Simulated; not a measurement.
# H3SeSn: search for lower mean-field states in Python

A script is to give a search for lower mean-field states; the system is H3SeSn. SMILES: [SeH][SnH2].

Program: an electronic-structure code, driven from Python. Level of theory: Hartree-Fock/def2-SVP. These are calculated values, not measurements.

**1. The structure**

Bond lengths: Se1–Sn2 2.602 Å, Se1–H3 1.550 Å, Sn2–H4 1.673 Å, Sn2–H5 1.748 Å. Angles: Se1–Sn2–H4 110.5°, Se1–Sn2–H5 109.9°, H4–Sn2–H5 109.3°, Sn2–Se1–H3 87.9°.

The script holds or builds the structure itself.

**2. The code**

states.py reads:

```python
"""Does a wider search find a lower mean-field state of H3SeSn?"""

import dft as az
import numpy as np

params = {
    "basis_set": "def2-SVP",
    "xc": "hf",
}

GEOMETRY = """
Se    0.96170   -0.95350    1.25080
Sn    0.01330    0.45800   -0.71920
H     0.12770   -2.14790    0.72110
H    -1.65910    0.47110   -0.67940
H     0.60630    2.09860   -0.61460
"""


def main() -> None:
    h3sesn = az.Crystal.molecule()
    for line in GEOMETRY.strip().splitlines():
        symbol, *xyz = line.split()
        h3sesn = h3sesn.atom(symbol, [float(v) for v in xyz])
    symbols = [site.symbol for site in h3sesn.cartesian_sites]

    start = np.array([site.position_ang for site in h3sesn.cartesian_sites])
    for factor in [1.0, 1.5]:
        xyz = (start - start.mean(axis=0)) * factor
        scaled = az.Crystal.molecule()
        for symbol, place in zip(symbols, xyz):
            scaled = scaled.atom(symbol, place.tolist())
        model = scaled.calculation()
        model = model.basis(gaussian=params["basis_set"])
        model = model.functional(params["xc"])
        model = model.spin("collinear", total=1)
        for search in ("off", "standard"):
            try:
                report = model.scf(lower_state_search=search).run().report
            except az.DftError as error:
                print(f"x{factor} search {search}: {type(error).__name__}")
                continue
            state = report["mean_field"]["state"]
            print(f"all distances x{factor}, search {search:8s} E = {report['free_energy_ev']:.5f} eV  <S^2> = {abs(state['spin_squared']):.3f}  other states met: {len(report['mean_field']['others'])}")


if __name__ == "__main__":
    main()
```

**3. What the engine is handed**

The engine receives this input (first run):

```yaml
crystal:
  periodic: [false, false, false]
  atoms:
    - { symbol: Se, position_ang: [0.95172, -0.93876, 1.2590599999999998] }
    - { symbol: Sn, position_ang: [0.0033200000000000104, 0.47274000000000005, -0.7109399999999999] }
    - { symbol: H, position_ang: [0.11772000000000002, -2.1331599999999997, 0.72936] }
    - { symbol: H, position_ang: [-1.6690800000000001, 0.48584000000000005, -0.67114] }
    - { symbol: H, position_ang: [0.59632, 2.11334, -0.60634] }
basis:
  gaussian:
    orbitals: def2-SVP
hamiltonian:
  xc: hf
magnetization:
  spin_polarized: true
  initial_magnetization: 1.0
scf:
  lower_state_search: "off"
```

**4. Running it**

Launch:

```
> python states.py
```

Log:

```text
all distances x1.0, search off      E = -71147.58018 eV  <S^2> = 0.757  other states met: 0
all distances x1.0, search standard E = -71147.58018 eV  <S^2> = 0.757  other states met: 0
all distances x1.5, search off      E = -71141.66880 eV  <S^2> = 2.621  other states met: 0
all distances x1.5, search standard E = -71141.66880 eV  <S^2> = 2.621  other states met: 7
```

Wall time 22 s (1 thread of Arm Neoverse V2, shared host); peak memory 0.32 GiB.

**5. Inputs of later runs**

The engine's inputs for the other runs:

Run 2, against run 1:

```diff
@@ -18 +18 @@
-  lower_state_search: "off"
+  lower_state_search: standard
```

Run 3, against run 1:

```diff
@@ -4,5 +4,5 @@
-    - { symbol: Se, position_ang: [0.95172, -0.93876, 1.2590599999999998] }
-    - { symbol: Sn, position_ang: [0.0033200000000000104, 0.47274000000000005, -0.7109399999999999] }
-    - { symbol: H, position_ang: [0.11772000000000002, -2.1331599999999997, 0.72936] }
-    - { symbol: H, position_ang: [-1.6690800000000001, 0.48584000000000005, -0.67114] }
-    - { symbol: H, position_ang: [0.59632, 2.11334, -0.60634] }
+    - { symbol: Se, position_ang: [1.42758, -1.40814, 1.8885899999999998] }
+    - { symbol: Sn, position_ang: [0.004980000000000016, 0.7091100000000001, -1.0664099999999999] }
+    - { symbol: H, position_ang: [0.17658000000000001, -3.1997399999999994, 1.0940400000000001] }
+    - { symbol: H, position_ang: [-2.50362, 0.7287600000000001, -1.00671] }
+    - { symbol: H, position_ang: [0.8944799999999999, 3.17001, -0.90951] }
```

Run 4, against run 1:

```diff
@@ -4,5 +4,5 @@
-    - { symbol: Se, position_ang: [0.95172, -0.93876, 1.2590599999999998] }
-    - { symbol: Sn, position_ang: [0.0033200000000000104, 0.47274000000000005, -0.7109399999999999] }
-    - { symbol: H, position_ang: [0.11772000000000002, -2.1331599999999997, 0.72936] }
-    - { symbol: H, position_ang: [-1.6690800000000001, 0.48584000000000005, -0.67114] }
-    - { symbol: H, position_ang: [0.59632, 2.11334, -0.60634] }
+    - { symbol: Se, position_ang: [1.42758, -1.40814, 1.8885899999999998] }
+    - { symbol: Sn, position_ang: [0.004980000000000016, 0.7091100000000001, -1.0664099999999999] }
+    - { symbol: H, position_ang: [0.17658000000000001, -3.1997399999999994, 1.0940400000000001] }
+    - { symbol: H, position_ang: [-2.50362, 0.7287600000000001, -1.00671] }
+    - { symbol: H, position_ang: [0.8944799999999999, 3.17001, -0.90951] }
@@ -18 +18 @@
-  lower_state_search: "off"
+  lower_state_search: standard
```

**6. The engine's runs**

One row for each of the 4 runs:

```
run    search  energy from run 2 (eV)  <S²>  SCF cycles  CPU time (s)
  1       off                  0.0000  0.76          13          0.98
  2  standard                  0.0000  0.76          11           1.4
  3       off                  5.9114  2.62          26           1.6
  4  standard                  5.9114  2.62         671            18
```

**7. What came out**

| quantity | value |
| --- | --- |
| lower state found by the search | none |
| runs compared | 4 |

In words: The search finds no state below that of the single start. In CPU time, run 4 cost about 18 times as much as run 1. Reading the output:
- The count of other states can hold repeated and symmetry-equivalent ends of the search; scaling all distances is a test, and for more than two atoms no physical path.
- The structure is a rough, unrelaxed start.
- def2 sets replace the cores of elements past krypton by effective core potentials.
- The run takes the species as open-shell (spin multiplicity 2), which needn't be its ground state.
